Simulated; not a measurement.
# ReB3: candidate structures, part 2 of 3

Aim: relax 2 candidate structures of ReB3 by the same steps and rank them by energy.

DFT PBE, scalar-relativistic, plane waves, PAW. Earlier steps stand in the parts before.

**7. A loose first relaxation (candidate B)**

input.yaml reads:

```yaml
crystal:
  lattice:
    - [4.6196760754, 0.0, 0.0]
    - [-2.3098380377, 4.0007568385, 0.0]
    - [0.0, 0.0, 3.708002831]
  atoms:
    - { symbol: Re, position: [0.3333333333, 0.6666666667, 0.25] }
    - { symbol: Re, position: [0.6666666667, 0.3333333333, 0.75] }
    - { symbol: B, position: [0.833, 0.666, 0.25] }
    - { symbol: B, position: [0.167, 0.833, 0.75] }
    - { symbol: B, position: [0.334, 0.167, 0.25] }
    - { symbol: B, position: [0.167, 0.334, 0.75] }
    - { symbol: B, position: [0.833, 0.167, 0.25] }
    - { symbol: B, position: [0.666, 0.833, 0.75] }
basis:
  ecutwfc: 420
kpoints:
  mp_grid: { grid: [6, 6, 6] }
hamiltonian:
  xc: pbe
scf:
  occupations: { method: gaussian, width: 0.1 }
  lower_state_search: "off"
output:
  forces: true
  stress: true
  eigenvalues: true
relax:
  adjacent_minimum: "off"
  f_tol: 0.04
  max_steps: 70
  cell: { stress_tol: 0.4 }
```

On the command line:

```
> dft run input.yaml --threads 1 --pin off --max-ram 2560MiB --backend cpu --events-out ev --progress --plain --runs-dir out
```

The log of the run:

```text
Warning: RAYON_NUM_THREADS=1 ignored (pool sized by the plan → 1); use --threads N
Engine: dft, x86_64-unknown-linux-gnu
Pseudopotentials: kind: paw
Pseudopotential: Re, paw, valence charge 15, recommended cutoff 420 eV (normal), Re.paw
Pseudopotential: B, paw, valence charge 3, recommended cutoff 420 eV (normal), B.paw
Functional definition: PBE
  parameter kappa = 0.804
  parameter beta = 0.06672455060314922
  exchange = pbe_x(kappa = kappa, mu = beta*pi^2/3)
  correlation = pbe_c(beta = beta)
Crystal: 8 atoms, lattice volume = 68.532 Å³
Basis set: ecut = 420 eV, 1339 PW (Γ), exchange–correlation on 64×64×50 points (8 copies of the dense FFT grid, shifted against one another)
Bands: 32, of which v1, the nominal top of the filled ones, is band 24 counted from 1 (23 counted from 0)
Symmetry: 24 space group operations
Space group: P63/mmc (ITA 194), of the structure as read, at distance tolerance 4.1e-5 Å
k-points: 28 of 216
Non-local potential: Re, projectors of the file, l = 0: 3, l = 1: 2, l = 2: 2, l = 3: 1
Non-local potential: B, projectors of the file, l = 0: 2, l = 1: 2, l = 2: 1
PAW form: soft (Blöchl's): semilocal exchange-correlation on the pseudo side does not see the compensation charge
PAW one-centre angular grid: Re, 590 points (default); XC on 64 Gauss nodes
PAW one-centre angular grid: B, 110 points (default); XC on 64 Gauss nodes
Initial density: superposition of atomic densities (neutral atoms: chi_scale 0, normalization atom), corrected by the library's trained network
Initial wavefunctions: pseudopotential atomic-orbital guess
Functional: x = pbe(κ = 0.804, μ = 0.2195149727645171), c = pbe(β = 0.06672455060314922)
SCF iter   1: F=—  HF=-22665.082230 eV  |F-HF|=—  |Δ(HF+E_count)|=         —  Δρ=8.03e-3  dr2=4.07e-2  ethr=1.77e-3  ⟨swp⟩=4.6  Hψ=3583  notcnv=0  defer=2
preconditioner: auto → Resta (q_TF=auto, 2.571 Å⁻¹)  ε∞=9.4  [insulator: Δε(μ)=0.118 eV  Ē_g=8.756 eV  σ=0.100 eV  W_gap=0.52  n_scr=20 (ndim 8)  ℏωp=25.4 eV  f_vac=0.000  D(μ)=3.11/eV (n_scr^D=26)  ε∞_Penn≈9.4]
SCF iter   2: F=—  HF=-22665.079703 eV  |F-HF|=—  |Δ(HF+E_count)|=   2.53e-3  Δρ=4.65e-3  dr2=1.31e-2  ethr=8.47e-5  ⟨swp⟩=1.1  Hψ=1124  notcnv=0  defer=2
SCF iter   3: F=—  HF=-22665.078346 eV  |F-HF|=—  |Δ(HF+E_count)|=   1.36e-3  Δρ=4.02e-4  dr2=7.16e-5  ethr=2.74e-5  ⟨swp⟩=2.1  Hψ=1219  notcnv=0  defer=2
SCF iter   4: F=—  HF=-22665.078338 eV  |F-HF|=—  |Δ(HF+E_count)|=   8.46e-6  Δρ=7.03e-5  dr2=2.41e-6  ethr=1.49e-7  ⟨swp⟩=2.0  Hψ=1269  notcnv=0  defer=2
SCF iter   5: F=—  HF=-22665.078338 eV  |F-HF|=—  |Δ(HF+E_count)|=   3.05e-8  Δρ=1.40e-5  dr2=1.12e-7  ethr=5.03e-9  ⟨swp⟩=2.0  Hψ=1240  notcnv=0  defer=2
SCF iter   6: F=-22665.078338 eV  HF=-22665.078338 eV  |F-HF|=6.58e-10  |Δ(HF+E_count)|=   6.59e-9  Δρ=2.31e-6  dr2=2.19e-9  ethr=2.08e-10  ⟨swp⟩=8.1  Hψ=3175  notcnv=0
SCF 1 converged in 6 iterations: F = -22665.078338 eV  dr2 = 2.19e-9
relax step   1: F+E_penalty+E_count = -22665.07833780 eV  Δ(F+E_penalty+E_count) = +0.000e0 eV  max|allowed force component| = 1.464e0 eV/Å  Δτ_max = 0.0000 Å  P = -4.143 GPa  Ω = 68.532 Å³  (6 SCF iters, dr2 threshold 1.00e-7 eV, accepted)
Crystal: 8 atoms, lattice volume = 66.548 Å³
Basis set: ecut = 420 eV, 1303 PW (Γ), exchange–correlation on 64×64×50 points (8 copies of the dense FFT grid, shifted against one another)
Initial density: handed on by an earlier stage of this run
Initial wavefunctions: those handed on with the density
iter 1 solved again at ethr=6.45e-4 eV; its pass at ethr=3.10e-3 eV (dr2=3.10e-1 eV) is discarded
SCF iter   1: F=—  HF=-22665.977124 eV  |F-HF|=—  |Δ(HF+E_count)|=         —  Δρ=1.67e-2  dr2=3.15e-1  ethr=6.45e-4  ⟨swp⟩=1.2  Hψ=5026  notcnv=0
preconditioner: auto → Kerker (q_TF=auto, 2.584 Å⁻¹)  [metal: Δε(μ)=0.008 eV  Ē_g=9.049 eV  σ=0.100 eV  W_gap=0.05  n_scr=20 (ndim 8)  ℏωp=25.7 eV  f_vac=0.000  D(μ)=4.46/eV (n_scr^D=46)]
SCF iter   2: F=—  HF=-22665.923822 eV  |F-HF|=—  |Δ(HF+E_count)|=   5.33e-2  Δρ=9.57e-3  dr2=1.09e-1  ethr=6.45e-4  ⟨swp⟩=1.0  Hψ=896  notcnv=0
SCF iter   3: F=—  HF=-22665.892046 eV  |F-HF|=—  |Δ(HF+E_count)|=   3.18e-2  Δρ=1.04e-3  dr2=1.34e-3  ethr=2.26e-4  ⟨swp⟩=2.2  Hψ=1312  notcnv=0
SCF iter   4: F=—  HF=-22665.891579 eV  |F-HF|=—  |Δ(HF+E_count)|=   4.67e-4  Δρ=2.52e-4  dr2=3.43e-5  ethr=2.79e-6  ⟨swp⟩=2.0  Hψ=1322  notcnv=0
SCF iter   5: F=—  HF=-22665.891590 eV  |F-HF|=—  |Δ(HF+E_count)|=   1.07e-5  Δρ=4.02e-5  dr2=1.27e-6  ethr=7.15e-8  ⟨swp⟩=2.2  Hψ=1281  notcnv=0
SCF iter   6: F=-22665.891590 eV  HF=-22665.891590 eV  |F-HF|=2.08e-9  |Δ(HF+E_count)|=   1.21e-7  Δρ=6.02e-6  dr2=1.30e-8  ethr=1.67e-9  ⟨swp⟩=6.6  Hψ=3681  notcnv=0
SCF 2 converged in 6 iterations: F = -22665.891590 eV  dr2 = 1.30e-8
relax step   2: F+E_penalty+E_count = -22665.89158960 eV  Δ(F+E_penalty+E_count) = -8.133e-1 eV  max|allowed force component| = 1.417e0 eV/Å  Δτ_max = 0.0697 Å  P = +0.352 GPa  Ω = 66.548 Å³  energy of the carried Pulay correction = +3.464e-3 eV  (6 SCF iters, dr2 threshold 8.00e-7 eV, accepted)
Crystal: 8 atoms, lattice volume = 64.508 Å³
Basis set: ecut = 420 eV, 1279 PW (Γ), exchange–correlation on 64×64×50 points (8 copies of the dense FFT grid, shifted against one another)
SCF iter   1: F=—  HF=-22667.862616 eV  |F-HF|=—  |Δ(HF+E_count)|=         —  Δρ=4.73e-2  dr2=3.65e0  ethr=3.10e-3  ⟨swp⟩=6.6  Hψ=4127  notcnv=0
preconditioner: auto → Kerker (q_TF=auto, 2.597 Å⁻¹)  [metal: Δε(μ)=0.032 eV  Ē_g=9.466 eV  σ=0.100 eV  W_gap=0.18  n_scr=20 (ndim 8)  ℏωp=26.2 eV  f_vac=0.000  D(μ)=4.03/eV (n_scr^D=46)]
SCF iter   2: F=—  HF=-22667.331970 eV  |F-HF|=—  |Δ(HF+E_count)|=   5.31e-1  Δρ=2.80e-2  dr2=1.34e0  ethr=3.10e-3  ⟨swp⟩=1.9  Hψ=1246  notcnv=0  defer=49
SCF iter   3: F=—  HF=-22666.999980 eV  |F-HF|=—  |Δ(HF+E_count)|=   3.32e-1  Δρ=3.74e-3  dr2=1.02e-2  ethr=2.79e-3  ⟨swp⟩=2.2  Hψ=1405  notcnv=0  defer=54
SCF iter   4: F=—  HF=-22666.996824 eV  |F-HF|=—  |Δ(HF+E_count)|=   3.16e-3  Δρ=1.19e-3  dr2=1.32e-3  ethr=2.12e-5  ⟨swp⟩=2.2  Hψ=1543  notcnv=0  defer=45
SCF iter   5: F=—  HF=-22666.996629 eV  |F-HF|=—  |Δ(HF+E_count)|=   1.95e-4  Δρ=2.47e-4  dr2=2.94e-5  ethr=2.76e-6  ⟨swp⟩=2.1  Hψ=1091  notcnv=0  defer=45
SCF iter   6: F=—  HF=-22666.996612 eV  |F-HF|=—  |Δ(HF+E_count)|=   1.69e-5  Δρ=3.98e-5  dr2=1.16e-6  ethr=6.12e-8  ⟨swp⟩=2.0  Hψ=1209  notcnv=0  defer=45
SCF iter   7: F=-22666.996612 eV  HF=-22666.996612 eV  |F-HF|=3.97e-9  |Δ(HF+E_count)|=   1.48e-7  Δρ=4.55e-6  dr2=1.21e-8  ethr=1.67e-9  ⟨swp⟩=9.6  Hψ=3881  notcnv=0
SCF 3 converged in 7 iterations: F = -22666.996612 eV  dr2 = 1.21e-8
relax step   3: F+E_penalty+E_count = -22666.99661180 eV  Δ(F+E_penalty+E_count) = -1.105e0 eV  max|allowed force component| = 1.465e-1 eV/Å  Δτ_max = 0.1951 Å  P = +7.916 GPa  Ω = 64.508 Å³  energy of the carried Pulay correction = +7.132e-3 eV  (7 SCF iters, dr2 threshold 8.00e-7 eV, accepted)
Crystal: 8 atoms, lattice volume = 66.878 Å³
Basis set: ecut = 420 eV, 1291 PW (Γ), exchange–correlation on 64×64×50 points (8 copies of the dense FFT grid, shifted against one another)
iter 1 solved again at ethr=3.98e-4 eV; its pass at ethr=3.10e-3 eV (dr2=1.91e-1 eV) is discarded
SCF iter   1: F=—  HF=-22667.101729 eV  |F-HF|=—  |Δ(HF+E_count)|=         —  Δρ=1.22e-2  dr2=2.05e-1  ethr=3.98e-4  ⟨swp⟩=1.1  Hψ=4551  notcnv=0
preconditioner: auto → Kerker (q_TF=auto, 2.582 Å⁻¹)  [metal: Δε(μ)=0.041 eV  Ē_g=9.019 eV  σ=0.100 eV  W_gap=0.23  n_scr=20 (ndim 8)  ℏωp=25.7 eV  f_vac=0.000  D(μ)=2.81/eV (n_scr^D=20)]
SCF iter   2: F=—  HF=-22667.072017 eV  |F-HF|=—  |Δ(HF+E_count)|=   2.97e-2  Δρ=6.75e-3  dr2=6.60e-2  ethr=3.98e-4  ⟨swp⟩=1.0  Hψ=896  notcnv=0
SCF iter   3: F=—  HF=-22667.056573 eV  |F-HF|=—  |Δ(HF+E_count)|=   1.54e-2  Δρ=8.03e-4  dr2=8.87e-4  ethr=1.37e-4  ⟨swp⟩=2.3  Hψ=1211  notcnv=0
SCF iter   4: F=—  HF=-22667.056237 eV  |F-HF|=—  |Δ(HF+E_count)|=   3.36e-4  Δρ=1.56e-4  dr2=1.79e-5  ethr=1.85e-6  ⟨swp⟩=2.0  Hψ=1305  notcnv=0
SCF iter   5: F=—  HF=-22667.056230 eV  |F-HF|=—  |Δ(HF+E_count)|=   6.68e-6  Δρ=3.10e-5  dr2=5.45e-7  ethr=3.72e-8  ⟨swp⟩=2.3  Hψ=1315  notcnv=0
SCF iter   6: F=-22667.056230 eV  HF=-22667.056230 eV  |F-HF|=3.79e-9  |Δ(HF+E_count)|=   6.53e-8  Δρ=3.84e-6  dr2=8.38e-9  ethr=1.14e-9  ⟨swp⟩=3.6  Hψ=3515  notcnv=0
SCF 4 converged in 6 iterations: F = -22667.056230 eV  dr2 = 8.38e-9
relax step   4: F+E_penalty+E_count = -22667.05622998 eV  Δ(F+E_penalty+E_count) = -5.962e-2 eV  max|allowed force component| = 2.312e-1 eV/Å  Δτ_max = 0.0091 Å  P = -5.653 GPa  Ω = 66.878 Å³  energy of the carried Pulay correction = +2.880e-3 eV  (6 SCF iters, dr2 threshold 8.00e-7 eV, accepted)
Crystal: 8 atoms, lattice volume = 65.722 Å³
iter 1 solved again at ethr=6.28e-5 eV; its pass at ethr=3.10e-3 eV (dr2=3.01e-2 eV) is discarded
SCF iter   1: F=—  HF=-22667.109285 eV  |F-HF|=—  |Δ(HF+E_count)|=         —  Δρ=5.72e-3  dr2=3.05e-2  ethr=6.28e-5  ⟨swp⟩=1.5  Hψ=4737  notcnv=0
preconditioner: auto → Kerker (q_TF=auto, 2.589 Å⁻¹)  [metal: Δε(μ)=0.076 eV  Ē_g=9.212 eV  σ=0.100 eV  W_gap=0.40  n_scr=20 (ndim 8)  ℏωp=25.9 eV  f_vac=0.000  D(μ)=2.77/eV (n_scr^D=20)]
SCF iter   2: F=—  HF=-22667.104672 eV  |F-HF|=—  |Δ(HF+E_count)|=   4.61e-3  Δρ=3.38e-3  dr2=1.13e-2  ethr=6.28e-5  ⟨swp⟩=1.0  Hψ=896  notcnv=0
SCF iter   3: F=—  HF=-22667.101681 eV  |F-HF|=—  |Δ(HF+E_count)|=   2.99e-3  Δρ=3.56e-4  dr2=1.31e-4  ethr=2.35e-5  ⟨swp⟩=2.1  Hψ=1267  notcnv=0
SCF iter   4: F=—  HF=-22667.101626 eV  |F-HF|=—  |Δ(HF+E_count)|=   5.51e-5  Δρ=7.23e-5  dr2=2.12e-6  ethr=2.73e-7  ⟨swp⟩=2.1  Hψ=1303  notcnv=0
iter 5 did not close the SCF: its close was put off for the readings that it lacked (scf_convergence_deferred on its scf_iter line)
SCF iter   5: F=-22667.101626 eV  HF=-22667.101626 eV  |F-HF|=7.11e-9  |Δ(HF+E_count)|=   8.21e-8  Δρ=1.20e-5  dr2=5.39e-8  ethr=4.42e-9  ⟨swp⟩=2.2  Hψ=1284  notcnv=0
SCF iter   6: F=-22667.101626 eV  HF=-22667.101626 eV  |F-HF|=0.00e0  |Δ(HF+E_count)|=  6.66e-10  Δρ=1.07e-6  dr2=3.82e-10  ethr=1.12e-10  ⟨swp⟩=3.1  Hψ=3097  notcnv=0
SCF 5 converged in 6 iterations: F = -22667.101626 eV  dr2 = 3.82e-10
relax step   5: F+E_penalty+E_count = -22667.10162570 eV  Δ(F+E_penalty+E_count) = -4.540e-2 eV  max|allowed force component| = 2.190e-2 eV/Å  Δτ_max = 0.0127 Å  P = -1.881 GPa  Ω = 65.722 Å³  energy of the carried Pulay correction = +4.936e-3 eV  (6 SCF iters, dr2 threshold 8.00e-7 eV, accepted)
Crystal: 8 atoms, lattice volume = 65.388 Å³
Basis set: ecut = 420 eV, 1267 PW (Γ), exchange–correlation on 64×64×50 points (8 copies of the dense FFT grid, shifted against one another)
iter 1 solved again at ethr=3.54e-6 eV; its pass at ethr=3.10e-3 eV (dr2=1.70e-3 eV) is discarded
SCF iter   1: F=—  HF=-22667.107164 eV  |F-HF|=—  |Δ(HF+E_count)|=         —  Δρ=1.51e-3  dr2=1.59e-3  ethr=3.54e-6  ⟨swp⟩=1.8  Hψ=4284  notcnv=0
preconditioner: auto → Kerker (q_TF=auto, 2.591 Å⁻¹)  [metal: Δε(μ)=0.063 eV  Ē_g=9.248 eV  σ=0.100 eV  W_gap=0.33  n_scr=20 (ndim 8)  ℏωp=26.0 eV  f_vac=0.000  D(μ)=2.75/eV (n_scr^D=20)]
SCF iter   2: F=—  HF=-22667.106878 eV  |F-HF|=—  |Δ(HF+E_count)|=   2.87e-4  Δρ=8.54e-4  dr2=4.98e-4  ethr=3.31e-6  ⟨swp⟩=1.0  Hψ=896  notcnv=0
SCF iter   3: F=—  HF=-22667.106730 eV  |F-HF|=—  |Δ(HF+E_count)|=   1.48e-4  Δρ=9.73e-5  dr2=6.47e-6  ethr=1.04e-6  ⟨swp⟩=2.8  Hψ=1305  notcnv=0
iter 4 did not close the SCF: its close was put off for the readings that it lacked (scf_convergence_deferred on its scf_iter line)
SCF iter   4: F=-22667.106728 eV  HF=-22667.106728 eV  |F-HF|=2.28e-8  |Δ(HF+E_count)|=   1.83e-6  Δρ=1.86e-5  dr2=1.56e-7  ethr=1.35e-8  ⟨swp⟩=2.0  Hψ=1238  notcnv=0
iter 5 did not close the SCF: its close was put off for the readings that it lacked (scf_convergence_deferred on its scf_iter line)
SCF iter   5: F=-22667.106728 eV  HF=-22667.106728 eV  |F-HF|=3.05e-9  |Δ(HF+E_count)|=  3.64e-12  Δρ=3.48e-6  dr2=9.10e-9  ethr=3.25e-10  ⟨swp⟩=2.3  Hψ=1333  notcnv=0
SCF iter   6: F=-22667.106728 eV  HF=-22667.106728 eV  |F-HF|=5.09e-11  |Δ(HF+E_count)|=   1.24e-9  Δρ=5.44e-7  dr2=1.07e-10  ethr=1.90e-11  ⟨swp⟩=1.9  Hψ=2614  notcnv=0
SCF 6 converged in 6 iterations: F = -22667.106728 eV  dr2 = 1.07e-10
relax step   6: F+E_penalty+E_count = -22667.10672806 eV  Δ(F+E_penalty+E_count) = -5.102e-3 eV  max|allowed force component| = 3.868e-2 eV/Å  Δτ_max = 0.0024 Å  P = +0.090 GPa  Ω = 65.388 Å³  energy of the carried Pulay correction = +5.537e-3 eV  (6 SCF iters, dr2 threshold 8.00e-7 eV, accepted)
Initial wavefunctions: pseudopotential atomic-orbital guess (no wavefunctions were taken with the density)
iter 1 solved again at ethr=4.99e-8 eV; its pass at ethr=3.10e-3 eV (dr2=2.39e-5 eV) is discarded
SCF iter   1: F=—  HF=-22667.102365 eV  |F-HF|=—  |Δ(HF+E_count)|=         —  Δρ=1.67e-4  dr2=2.36e-6  ethr=4.99e-8  ⟨swp⟩=3.1  Hψ=5906  notcnv=0
preconditioner: auto → Kerker (q_TF=auto, 2.591 Å⁻¹)  [metal: Δε(μ)=0.068 eV  Ē_g=9.246 eV  σ=0.100 eV  W_gap=0.36  n_scr=20 (ndim 8)  ℏωp=26.0 eV  f_vac=0.000  D(μ)=2.73/eV (n_scr^D=20)]
SCF iter   2: F=—  HF=-22667.102365 eV  |F-HF|=—  |Δ(HF+E_count)|=   5.76e-7  Δρ=8.77e-5  dr2=5.97e-7  ethr=4.91e-9  ⟨swp⟩=1.5  Hψ=1183  notcnv=0
iter 3 did not close the SCF: its close was put off for the readings that it lacked (scf_convergence_deferred on its scf_iter line)
SCF iter   3: F=-22667.102366 eV  HF=-22667.102366 eV  |F-HF|=2.74e-9  |Δ(HF+E_count)|=   9.85e-7  Δρ=4.85e-6  dr2=3.94e-9  ethr=1.24e-9  ⟨swp⟩=2.8  Hψ=1572  notcnv=0
iter 4 did not close the SCF: its close was put off for the readings that it lacked (scf_convergence_deferred on its scf_iter line)
SCF iter   4: F=-22667.102366 eV  HF=-22667.102366 eV  |F-HF|=1.46e-11  |Δ(HF+E_count)|=   3.78e-9  Δρ=5.91e-7  dr2=1.27e-10  ethr=8.21e-12  ⟨swp⟩=2.6  Hψ=1287  notcnv=0
iter 5 did not close the SCF: its close was put off for the readings that it lacked (scf_convergence_deferred on its scf_iter line)
SCF iter   5: F=-22667.102366 eV  HF=-22667.102366 eV  |F-HF|=1.46e-11  |Δ(HF+E_count)|=  1.09e-11  Δρ=7.40e-8  dr2=3.87e-12  ethr=1.00e-12  ⟨swp⟩=1.0  Hψ=896  notcnv=0
SCF iter   6: F=-22667.102366 eV  HF=-22667.102366 eV  |F-HF|=7.28e-12  |Δ(HF+E_count)|=  1.09e-11  Δρ=1.68e-8  dr2=3.38e-13  ethr=1.00e-12  ⟨swp⟩=1.8  Hψ=2217  notcnv=0
SCF 7 converged in 6 iterations: F = -22667.102366 eV  dr2 = 3.38e-13
relax step   7: F+E_penalty+E_count = -22667.10236564 eV  Δ(F+E_penalty+E_count) = +4.362e-3 eV  max|allowed force component| = 3.752e-2 eV/Å  Δτ_max = 0.0000 Å  P = +0.007 GPa  Ω = 65.388 Å³  stress off target by 1.13e-1 GPa  SCF on the basis re-selected at this cell (its energy is not comparable with the rows above)  (6 SCF iters)
basis re-selected at this cell: Δ(F+E_penalty+E_count) = +4.362e-3 eV, ΔP = -0.083 GPa vs the last step (what re-selecting the basis moved, of the pressure what is left beyond the Pulay correction that the steps carried, after the strain that the cell walked since its last selection, with what the two solves' SCF thresholds leave and, on support functions, any second-order correction that the steps lacked; it is no measure of the basis error at this ecutwfc). This SCF's stress stands 1.13e-1 GPa from its target on what of the cell is left free (relax.cell.stress_tol is 4.00e-1 GPa) and its largest allowed force component is 3.75e-2 eV/Å (relax.f_tol is 4.00e-2 eV/Å): within both
SCF converged after 6 iterations
Free energy (F): -22667.102366 eV
Harris-Foulkes:  -22667.102366 eV  (|F-HF|=7.28e-12)
Internal energy: -22667.088709 eV  (E = F + TS)
E sigma→0 (E₀):  -22667.095537 eV
Entropy (-TS):   -0.013657 eV (-1.707 meV/atom)
Fermi energy:    19.205102 eV
--- Per-component energies (eV) ---
  E_band       = -129.108657
  E_kinetic    = 1382.421397
  E_local      = -2081.543253  (includes V_loc(G=0)·N_el)
  E_nonlocal   = 165.501233
  E_hartree    = 773.684967
  E_xc         = -1003.191774
  E_vxc        = -840.831761  (∫ρ·V_xc dr)
  E_paw        = -17789.514390  (= ΣΔE_a)
  E_vpaw       = -302.026049  (= ΣTr[D̂ρ^β])
  E_aug_tail   = -0.000174  (compensation charges beyond the density's cutoff)
  E_ewald      = -4114.446716
  E_smearing   = -0.013657  (= −TS)
  E_closure    = 0.000000  (closes the sum)
  Σ components = -22667.102366   (vs F -22667.102366, Δ=0.00e0)
--- Forces (eV/Å), atoms counted from 1 ---
  atom   1  Re    -0.00000000     0.00000000     0.00000000
  atom   2  Re     0.00000000    -0.00000000    -0.00000000
  atom   3  B      0.00000000     0.03751953     0.00000000
  atom   4  B     -0.03249287     0.01875977     0.00000000
  atom   5  B     -0.03249287    -0.01875977    -0.00000000
  atom   6  B     -0.00000000    -0.03751953    -0.00000000
  atom   7  B      0.03249287    -0.01875977    -0.00000000
  atom   8  B      0.03249287     0.01875977     0.00000000
  max |Σ_I F_I| component: 6.94e-18 eV/Å
--- Stress (GPa, compression-positive) ---
       -0.045516       0.000000       0.000000
        0.000000      -0.045516       0.000000
        0.000000       0.000000       0.113381
  P = ⅓ Tr σ = 0.0074 GPa (0.074 kbar)
--- Band table (eV; the first three rows and the last of 28) ---
  k-point 0: bands = ["-61.5700", "-61.5542", "-23.7281", "-23.7281", "-23.6016", "-23.6016", "-23.4732", "-23.3436", "2.0861", "8.9244", "8.9244", "9.6536", "10.3778", "10.6383", "12.7752", "12.7752", "13.0455", "14.8045", "14.8045", "14.9709", "14.9709", "15.7719", "15.7719", "18.1824", "18.5665", "18.5665", "22.4471", "22.4471", "22.7334", "22.7767", "22.7767", "23.1690"]
  k-point 1: bands = ["-61.5688", "-61.5551", "-23.7189", "-23.7189", "-23.6094", "-23.6094", "-23.4732", "-23.3612", "2.3572", "8.2968", "9.0849", "9.0849", "10.0349", "11.8843", "12.4285", "12.4285", "13.8213", "13.8213", "14.3741", "14.4581", "14.4581", "17.0671", "17.0671", "18.2590", "19.2217", "19.2217", "22.4223", "22.7990", "22.7990", "22.9846", "23.2085", "23.2085"]
  k-point 2: bands = ["-61.5656", "-61.5577", "-23.6943", "-23.6943", "-23.6311", "-23.6311", "-23.4669", "-23.4025", "3.1552", "6.1832", "9.5653", "9.5653", "11.0842", "11.4130", "11.4130", "12.7039", "13.2868", "13.2868", "13.7013", "13.7013", "16.1277", "18.1814", "18.5277", "18.5277", "19.9118", "19.9118", "21.8402", "22.9195", "23.3283", "23.5215", "23.5215", "23.7239"]
  k-point 27: bands = ["-61.5615", "-61.5615", "-23.6943", "-23.6943", "-23.6623", "-23.6623", "-23.4100", "-23.4100", "5.2054", "5.2054", "8.3938", "8.3938", "10.1349", "10.1349", "12.2385", "12.2385", "13.4554", "13.4554", "16.0052", "16.0052", "16.5183", "16.5183", "17.5858", "17.5858", "21.3490", "21.3490", "21.6684", "21.6684", "22.5825", "22.5825", "22.9508", "22.9508"]
--- Relaxed structure (6 steps of the walk, 6 accepted, 1 SCFs on fresh bases) ---
  F+E_penalty+E_count = -22667.10236564 eV   max|allowed force component| = 3.752e-2 eV/Å   (the final SCF, on the basis selected at the relaxed cell)
  cell:  # Å, volume = 65.3877 Å³
    - [4.527945067170094, 7.247132075278225e-35, 6.5224188677504036e-34]
    - [-2.263972533585047, 3.9213154551097387, -4.516449530229598e-34]
    - [4.071859167036154e-34, -1.1633883334389009e-34, 3.6826711951773548]
  atoms:
    - { symbol: Re, position: [0.33333333333333337, 0.6666666666666669, 0.25000000000000006] }
    - { symbol: Re, position: [0.666666666666667, 0.33333333333333337, 0.7500000000000001] }
    - { symbol: B, position: [0.8662448946024794, 0.7324897892049589, 0.25000000000000006] }
    - { symbol: B, position: [0.13375510539752067, 0.8662448946024794, 0.7500000000000001] }
    - { symbol: B, position: [0.26751021079504145, 0.1337551053975207, 0.25000000000000006] }
    - { symbol: B, position: [0.1337551053975207, 0.2675102107950414, 0.7500000000000001] }
    - { symbol: B, position: [0.8662448946024796, 0.1337551053975207, 0.25000000000000006] }
    - { symbol: B, position: [0.7324897892049589, 0.8662448946024794, 0.7500000000000001] }
```

Wall time 15 s (1 thread of Intel Xeon 6975P-C (Granite Rapids), shared host); peak memory 0.41 GiB.

The steps of the relaxation:

```csv
step,E - E(step 1) (eV/cell),largest force component (eV/Å),pressure (GPa),volume (Å³)
1,0.0000,1.4644,-4.14,68.53
2,-0.8133,1.4168,0.35,66.55
3,-1.9183,0.1465,7.92,64.51
4,-1.9779,0.2312,-5.65,66.88
5,-2.0233,0.0219,-1.88,65.72
6,-2.0284,0.0387,0.09,65.39
7,-2.0240,0.0375,0.01,65.39
```

Step 1 is the start. Step 7 repeats the geometry before it on a plane-wave basis chosen anew for that cell, so its energy need not be comparable with the rows above.

|  | before | after | change |
| --- | --- | --- | --- |
| a (Å) | 4.620 | 4.528 | -2.0 % |
| b (Å) | 4.620 | 4.528 | -2.0 % |
| c (Å) | 3.708 | 3.683 | -0.7 % |
| volume (Å³/atom) | 8.57 | 8.17 | -4.6 % |
| shortest distance (Å) | 2.282 | 1.817 | -20.4 % |
| space group (0.01 Å) | P6_3/mmc | P6_3/mmc | same |

The run keeps the 24 symmetry operations of the start, so it could not have lowered the symmetry.

(Part 2 of 3 ends here.)
